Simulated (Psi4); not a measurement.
# CH5Bi (BiH2Me), run twice

Wanted: a single-point energy of CH5Bi (BiH2Me), BB1K/def2-QZVPP (density fitting, core potential).

The calculation is run with Psi4 1.11.

### 1 The structure to begin with

CH5Bi: 7 atoms, total charge 0, spin state singlet. SMILES: `[H][Bi]([H])[CH3]`. The shape comes from GFN2-xTB, which is rough for such elements, and wasn't checked as a minimum.

Bond lengths: Bi1–C4 2.275 Å, Bi1–H2 1.777 Å, Bi1–H3 1.777 Å, C4–H5 1.082 Å, C4–H6 1.079 Å, C4–H7 1.082 Å. Angles: Bi1–C4–H5 109.5°, Bi1–C4–H6 109.5°, Bi1–C4–H7 109.8°, H2–Bi1–C4 91.5°, H3–Bi1–C4 91.7°, H5–C4–H6 109.3°, H5–C4–H7 109.3°, H6–C4–H7 109.3°, H2–Bi1–H3 88.8°.

### 2 Try one

Contents of job.py:

```python
import psi4

psi4.set_memory('1600 MB')
psi4.set_num_threads(1)
psi4.set_output_file('output.dat', False)

molecule = psi4.geometry("""
0 1
Bi
H 1 1.776999
H 1 1.777233 2 88.80088
C 1 2.275334 2 91.49243 3 91.65708
H 4 1.081549 1 109.51546 2 69.05322
H 4 1.079176 5 109.34498 1 120.03521
H 4 1.082399 6 109.33987 5 -119.59389
no_reorient
no_com
""")

psi4.set_options(dict(basis='def2-QZVPP', reference='rks', maxiter=4))

E, wfn = psi4.energy("bb1k", molecule=molecule, return_wfn=True)
print(f'bb1k energy: {E:.10f} Eh')
```

Command:

```sh
$ python job.py
```

output.dat:

```text
Psi4 1.11 release

   => Loading Basis Set <=

    Name: DEF2-QZVPP
    Role: ORBITAL
    Keyword: BASIS

    !!!  WARNING: ECP capability is in beta. Please check occupations closely.  !!!

         ---------------------------------------------------------
                                   SCF
                              RKS Reference
                        1 Threads,   1525 MiB Core
         ---------------------------------------------------------

  ==> Geometry <==

    Molecular point group: c1
    Full point group: C1

    Geometry (in Angstrom), charge = 0, multiplicity = 1:

[... 97 lines left out ...]
    Weights Tolerance      =       1.00E-15
[... 13 lines left out ...]
  ==> MemDFJK: Density-Fitted J/K Matrices <==

    J tasked:                   Yes
    K tasked:                   Yes
    wK tasked:                   No
    Memory [MiB]:               284
    Algorithm:                 Core
    Schwarz Cutoff:           1E-12
    Mask sparsity (%):       2.6939
    Fitting Condition:        1E-10

   => Auxiliary Basis Set <=

  Basis Set: (DEF2-QZVPP AUX)
    Blend: DEF2-UNIVERSAL-JKFIT
    Number of shells: 108
    Number of basis functions: 416
    Number of Cartesian functions: 550
    Spherical Harmonics?: true
    Max angular momentum: 6

  Cached 33.3% of DFT collocation blocks in 0.810 [GiB].

  Minimum eigenvalue in the overlap matrix is 1.2362344616E-04.
  Reciprocal condition number of the overlap matrix is 1.3982680565E-05.
    Using symmetric orthogonalization.

  ==> Pre-Iterations <==

  SCF Guess: Superposition of Atomic Densities via on-the-fly atomic UHF (no occupation information).

   -------------------------
    Irrep   Nso     Nmo
   -------------------------
     A        289     289
   -------------------------
    Total     289     289
   -------------------------

  ==> Iterations <==

                           Total Energy        Delta E     RMS |[F,P]|

   @DF-RKS iter SAD:  -253.78226633153315   -2.53782e+02   0.00000e+00
   @DF-RKS iter   1:  -255.21026743526497   -1.42800e+00   3.38657e-03 ADIIS/DIIS
   @DF-RKS iter   2:  -255.22141863643401   -1.11512e-02   3.46241e-03 ADIIS/DIIS
   @DF-RKS iter   3:  -255.64560241051203   -4.24184e-01   5.69913e-04 ADIIS/DIIS
   @DF-RKS iter   4:  -255.65489752905921   -9.29512e-03   1.75269e-04 ADIIS/DIIS

PsiException: Could not converge SCF iterations in 4 iterations.

  Failed to converge.
```

Standard output:

```text
Traceback (most recent call last):
  File "job.py", line 22, in <module>
    E, wfn = psi4.energy("bb1k", molecule=molecule, return_wfn=True)
psi4.driver.p4util.exceptions.SCFConvergenceError: Could not converge SCF iterations in 4 iterations.
```

Run time: 23 s. Hardware: 1 thread of Intel Xeon Platinum 8559C (Emerald Rapids), shared host; peak memory 1.3 GiB.

### 3 Diagnosis

No converged result was reached.

The log says `psi4.driver.p4util.exceptions.SCFConvergenceError: Could not converge SCF iterations in 4 iterations.`. What is wrong: the iteration cap is too low for convergence. To mend it: SCF iteration cap at its default in place of 4.

### 4 The mended input

Contents of run.py:

```python
import psi4

psi4.set_memory('1600 MB')
psi4.set_num_threads(1)
psi4.core.set_output_file('output.dat', False)

geom = psi4.geometry("""
0 1
Bi
H 1 1.776999
H 1 1.777233 2 88.80088
C 1 2.275334 2 91.49243 3 91.65708
H 4 1.081549 1 109.51546 2 69.05322
H 4 1.079176 5 109.34498 1 120.03521
H 4 1.082399 6 109.33987 5 -119.59389
no_reorient
no_com
""")

psi4.set_options({
    'basis': 'def2-QZVPP',
    'reference': 'rks',
})

e = psi4.energy("BB1K")
print(f'BB1K energy: {e:.10f} Eh')
```

Command:

```sh
$ python run.py
```

output.dat:

```text
=> Loading Basis Set <=

    Name: DEF2-QZVPP
    Role: ORBITAL
    Keyword: BASIS

    !!!  WARNING: ECP capability is in beta. Please check occupations closely.  !!!

         ---------------------------------------------------------
                                   SCF
                              RKS Reference
                        1 Threads,   1525 MiB Core
         ---------------------------------------------------------

  ==> Geometry <==

    Molecular point group: c1
    Full point group: C1

    Geometry (in Angstrom), charge = 0, multiplicity = 1:

[... 152 lines left out ...]
                           Total Energy        Delta E     RMS |[F,P]|
[... 2 lines left out ...]
   @DF-RKS iter   1:  -255.21026743526497   -1.42800e+00   3.38657e-03 DIIS/ADIIS
[... 1 line left out ...]
   @DF-RKS iter   3:  -255.64560241051203   -4.24184e-01   5.69913e-04 DIIS/ADIIS
[... 1 line left out ...]
   @DF-RKS iter   5:  -255.65567738763082   -7.79859e-04   1.85035e-05 DIIS
[... 1 line left out ...]
   @DF-RKS iter   7:  -255.65569024945927   -2.53996e-06   1.67371e-06 DIIS
[... 1 line left out ...]
  Energy and wave function converged.
[... 25 lines left out ...]

    Final Occupation by Irrep:
              A
    DOCC [    17 ]
    NA   [    17 ]
    NB   [    17 ]

  @DF-RKS Final Energy:  -255.65569039133808

   => Energetics <=

    Nuclear Repulsion Energy =             71.7547204977016975
    One-Electron Energy =                -570.3536417535783585
    Two-Electron Energy =                 257.6267850254335485
    DFT Exchange-Correlation Energy =     -14.6835541608949445
    Empirical Dispersion Energy =           0.0000000000000000
    VV10 Nonlocal Energy =                  0.0000000000000000
    Total Energy =                       -255.6556903913380836

Computation Completed

Properties will be evaluated at   0.000000,   0.000000,   0.000000 [a0]

Properties computed using the SCF density matrix

 Multipole Moments:

 ------------------------------------------------------------------------------------
     Multipole            Electronic (a.u.)      Nuclear  (a.u.)        Total (a.u.)
 ------------------------------------------------------------------------------------

 L = 1.  Multiply by 2.5417464519 to convert [e a0] to [Debye]
 Dipole X            :        -30.6785469           30.7033863            0.0248394
 Dipole Y            :         -2.2143730            1.9553731           -0.2589999
 Dipole Z            :         -2.3740034            2.1094696           -0.2645338
 Magnitude           :                                                    0.3710473

 ------------------------------------------------------------------------------------

	total time  =         35 seconds =       0.58 minutes
```

On the terminal:

```text
BB1K energy: -255.6556903913 Eh
```

Run time: 37 s. Hardware: 1 thread of Intel Xeon Platinum 8559C (Emerald Rapids), shared host; peak memory 1.3 GiB.

### 5 What came out

Level: BB1K/def2-QZVPP (density fitting, core potential).

| quantity | value |
| --- | --- |
| total energy | -255.65569 Eh |
| dipole moment | 0.94 D |
| HOMO energy | -7.79 eV |
| LUMO energy | 0.19 eV |
| HOMO–LUMO gap | 7.98 eV |
